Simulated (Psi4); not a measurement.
# HF/STO-3G run of SiNH4ClO (SMILES N[SiH](O)Cl)

What is the vertical ionisation energy of SiNH4ClO at HF/STO-3G? 

The calculation is run with Psi4 1.11.

2 further runs of the same task are left out: 2 set aside as unsound or not needed.

## 1. The structure to begin with

SiNH4ClO has 8 atoms, charge 0, and is taken as a singlet. As SMILES, `N[SiH](O)Cl`. The shape is that of a PBE0-D4/def2-TZVP optimisation. This is one conformer, not always the lowest.

Bond lengths: N1–Si2 1.700 Å, Si2–O3 1.631 Å, Si2–Cl4 2.058 Å, N1–H5 1.006 Å, N1–H6 1.007 Å, Si2–H7 1.474 Å, O3–H8 0.960 Å. Angles: N1–Si2–O3 111.2°, N1–Si2–Cl4 104.5°, O3–Si2–Cl4 112.6°, N1–Si2–H7 117.4°, O3–Si2–H7 103.8°, Cl4–Si2–H7 107.5°, Si2–N1–H5 120.7°, Si2–N1–H6 121.4°, Si2–O3–H8 116.7°, H5–N1–H6 112.4°.

## 2. The energy at HF/STO-3G

File input.json:

```json
{
 "schema_name": "qcschema_input",
 "schema_version": 1,
 "molecule": {
  "schema_name": "qcschema_molecule",
  "schema_version": 2,
  "symbols": ["N", "Si", "O", "Cl", "H", "H", "H", "H"],
  "geometry": [-1.41691665, 1.67354146, -0.54613085, 0.99097238, -0.42745605, -0.21788542, 1.04180601, -1.62762111, 2.62086116, 0.32711159, -3.10217441, -2.96101186, -2.30017464, 1.88594667, -2.21608183, -1.52482001, 3.23596702, 0.53479249, 3.58424354, 0.52383208, -0.58316948, -0.52817845, -2.26993902, 3.2629901],
  "molecular_charge": 0,
  "molecular_multiplicity": 1,
  "fix_symmetry": "c1",
  "fix_com": true,
  "fix_orientation": true
 },
 "driver": "energy",
 "model": {
  "method": "scf",
  "basis": "STO-3G"
 },
 "keywords": {
  "puream": true,
  "e_convergence": 1e-09,
  "d_convergence": 1e-08,
  "scf_type": "pk",
  "scf_properties": ["WIBERG_LOWDIN_INDICES", "MULLIKEN_CHARGES", "DIPOLE"]
 }
}
```

On the command line:

```bash
psi4 --qcschema input.json -n 1 --memory 2200MB
```

stdout:

```text
[...]
  Running in c1 symmetry.
[...]
  Nuclear repulsion =  228.759091881909143
[...]
  Multiplicity = 1
[...]
  Nalpha       = 25
  Nbeta        = 25
[...]
    Number of basis functions: 32
[...]
   @RHF iter   1:  -870.09190341174872   -2.22998e+00   1.02296e-02 ADIIS/DIIS
[...]
   @RHF iter  10:  -870.18061360580987   -1.81899e-12   7.04395e-09 DIIS
[...]
    Orbital Energies [Eh]
    ---------------------
    Doubly Occupied:
       1A   -103.620938     2A    -68.110079     3A    -20.211827
       4A    -15.263437     5A    -10.315908     6A     -7.759540
       7A     -7.754357     8A     -7.754259     9A     -6.078873
      10A     -4.105584    11A     -4.104608    12A     -4.103393
      13A     -1.272789    14A     -1.085416    15A     -0.995960
      16A     -0.693928    17A     -0.610661    18A     -0.577373
      19A     -0.515208    20A     -0.478866    21A     -0.414740
      22A     -0.384534    23A     -0.377900    24A     -0.373558
      25A     -0.338503
[...]
  @RHF Final Energy:  -870.18061360580987
   => Energetics <=
    Nuclear Repulsion Energy =            228.7590918819091428
    One-Electron Energy =               -1663.2749358148562351
    Two-Electron Energy =                 564.3352303271371966
    Total Energy =                       -870.1806136058098673
[...]
 Multipole Moments:
 ------------------------------------------------------------------------------------
     Multipole            Electronic (a.u.)      Nuclear  (a.u.)        Total (a.u.)
 ------------------------------------------------------------------------------------
 L = 1.  Multiply by 2.5417464519 to convert [e a0] to [Debye]
 Dipole X            :        -17.3372475           17.0816123           -0.2556352
 Dipole Y            :         57.6932459          -56.6517216            1.0415243
 Dipole Z            :         35.7430760          -35.2450929            0.4979831
 Magnitude           :                                                    1.1824168
[...]
  Mulliken Charges: (a.u.)
   Center  Symbol    Alpha    Beta     Spin     Total
       1     N     3.82101  3.82101  0.00000 -0.64202
       2    SI     6.41537  6.41537  0.00000  1.16926
       3     O     4.24650  4.24650  0.00000 -0.49300
       4    CL     8.71160  8.71160  0.00000 -0.42319
       5     H     0.41258  0.41258  0.00000  0.17485
       6     H     0.41652  0.41652  0.00000  0.16696
       7     H     0.57278  0.57278  0.00000 -0.14555
       8     H     0.40365  0.40365  0.00000  0.19270
   Total alpha = 25.00000, Total beta = 25.00000, Total charge =  0.00000
[...]
```

The result, in JSON:

```text
{
 "driver": "energy",
 "model": {
  "method": "scf",
  "basis": "STO-3G"
 },
 "success": true,
 "return_result": -870.1806136058099,
 "properties": {
  "calcinfo_nbasis": 32,
  "calcinfo_nmo": 32,
  "calcinfo_nalpha": 25,
  "calcinfo_nbeta": 25,
  "calcinfo_natom": 8,
  "nuclear_repulsion_energy": 228.75909188190914,
  "return_energy": -870.1806136058099,
  "scf_one_electron_energy": -1663.2749358148562,
  "scf_two_electron_energy": 564.3352303271372,
  "scf_dipole_moment": [-0.25563518829414633, 1.041524327082513, 0.4979830980428872],
  "scf_total_energy": -870.1806136058099,
  "scf_iterations": 10
 }
}
```

Run time: 2.5 s. Hardware: 1 thread of AMD EPYC 7R43 (Zen 3), shared host; peak memory 0.18 GiB.

## 3. The doublet cation

Changes to input.json since step 2:

```diff
@@ -8,4 +8,4 @@
   "geometry": [-1.41691665, 1.67354146, -0.54613085, 0.99097238, -0.42745605, -0.21788542, 1.04180601, -1.62762111, 2.62086116, 0.32711159, -3.10217441, -2.96101186, -2.30017464, 1.88594667, -2.21608183, -1.52482001, 3.23596702, 0.53479249, 3.58424354, 0.52383208, -0.58316948, -0.52817845, -2.26993902, 3.2629901],
-  "molecular_charge": 0,
-  "molecular_multiplicity": 1,
+  "molecular_charge": 1,
+  "molecular_multiplicity": 2,
   "fix_symmetry": "c1",
@@ -20,2 +20,3 @@
  "keywords": {
+  "reference": "uhf",
   "puream": true,
@@ -24,3 +25,3 @@
   "scf_type": "pk",
-  "scf_properties": ["WIBERG_LOWDIN_INDICES", "MULLIKEN_CHARGES", "DIPOLE"]
+  "maxiter": 100
  }
```

On the command line:

```bash
psi4 --qcschema input.json -n 1 --memory 2200MB
```

stdout:

```text
[...]
  Running in c1 symmetry.
[...]
  Nuclear repulsion =  228.759091881909143
[...]
  Multiplicity = 2
[...]
  Nalpha       = 25
  Nbeta        = 24
[...]
    Number of basis functions: 32
[...]
   @UHF iter   1:  -869.78113361331805   -1.91921e+00   1.23808e-02 ADIIS/DIIS
[...]
   @UHF iter  15:  -869.92924075284941   -6.82121e-13   6.30307e-09 DIIS
[...]
   @S^2 Observed:                7.605679002E-01
[...]
    Orbital Energies [Eh]
    ---------------------
    Alpha Occupied:
       1A   -103.848291     2A    -68.367958     3A    -20.452159
       4A    -15.833323     5A    -10.536915     6A     -7.980588
       7A     -7.975029     8A     -7.974846     9A     -6.337720
      10A     -4.363765    11A     -4.363033    12A     -4.362130
      13A     -1.576667    14A     -1.490168    15A     -1.206732
      16A     -1.042453    17A     -1.027674    18A     -0.929173
      19A     -0.863458    20A     -0.734611    21A     -0.690086
      22A     -0.634718    23A     -0.597704    24A     -0.576341
      25A     -0.572449
    Alpha Virtual:
[...]
  @UHF Final Energy:  -869.92924075284941
   => Energetics <=
    Nuclear Repulsion Energy =            228.7590918819091428
    One-Electron Energy =               -1649.8739741046179006
    Two-Electron Energy =                 551.1856414698593198
    Total Energy =                       -869.9292407528494095
  UHF NO Occupations:
  HONO-2 :   23  A 1.9987570
  HONO-1 :   24  A 1.9977598
[...]
 Multipole Moments:
 ------------------------------------------------------------------------------------
     Multipole            Electronic (a.u.)      Nuclear  (a.u.)        Total (a.u.)
 ------------------------------------------------------------------------------------
 L = 1.  Multiply by 2.5417464519 to convert [e a0] to [Debye]
 Dipole X            :        -18.2552787           17.0816123           -1.1736664
 Dipole Y            :         58.7107862          -56.6517216            2.0590646
 Dipole Z            :         35.2206756          -35.2450929           -0.0244173
 Magnitude           :                                                    2.3701975
[...]
```

The result, in JSON:

```text
{
 "driver": "energy",
 "model": {
  "method": "scf",
  "basis": "STO-3G"
 },
 "success": true,
 "return_result": -869.9292407528494,
 "properties": {
  "calcinfo_nbasis": 32,
  "calcinfo_nmo": 32,
  "calcinfo_nalpha": 25,
  "calcinfo_nbeta": 24,
  "calcinfo_natom": 8,
  "nuclear_repulsion_energy": 228.75909188190914,
  "return_energy": -869.9292407528494,
  "scf_one_electron_energy": -1649.873974104618,
  "scf_two_electron_energy": 551.1856414698593,
  "scf_dipole_moment": [-1.1736664026656065, 2.0590646261469416, -0.024417271751907776],
  "scf_total_energy": -869.9292407528494,
  "scf_iterations": 15
 }
}
```

It took 2.2 s on 1 thread of AMD EPYC 7R43 (Zen 3), shared host; peak memory 0.18 GiB.

## 4. What came out

At HF/STO-3G:

| quantity | value |
| --- | --- |
| singlet SiNH4ClO: total energy | -870.18061 Eh |
| singlet SiNH4ClO: dipole moment | 3.01 D |
| singlet SiNH4ClO: HOMO energy | -9.21 eV |
| singlet SiNH4ClO: LUMO energy | 9.90 eV |
| singlet SiNH4ClO: HOMO–LUMO gap | 19.11 eV |
| doublet cation: total energy | -869.92924 Eh |
| doublet cation: HOMO energy (highest over α and β) | -15.52 eV |
| doublet cation: LUMO energy (lowest over α and β) | -4.49 eV |
| doublet cation: ⟨S²⟩ | 0.761 |
| vertical ionisation energy (to the doublet cation) | 6.840 eV |

In words: Removing an electron at fixed nuclei costs 6.84 eV (660 kJ/mol). −ε(HOMO) before ionisation, 9.21 eV, is 2.37 eV above this ionisation energy. In a minimal basis such a difference can be off by several eV, whatever the method. Mulliken charges (singlet SiNH4ClO) run from -0.64 on N1 to +1.17 on Si2.
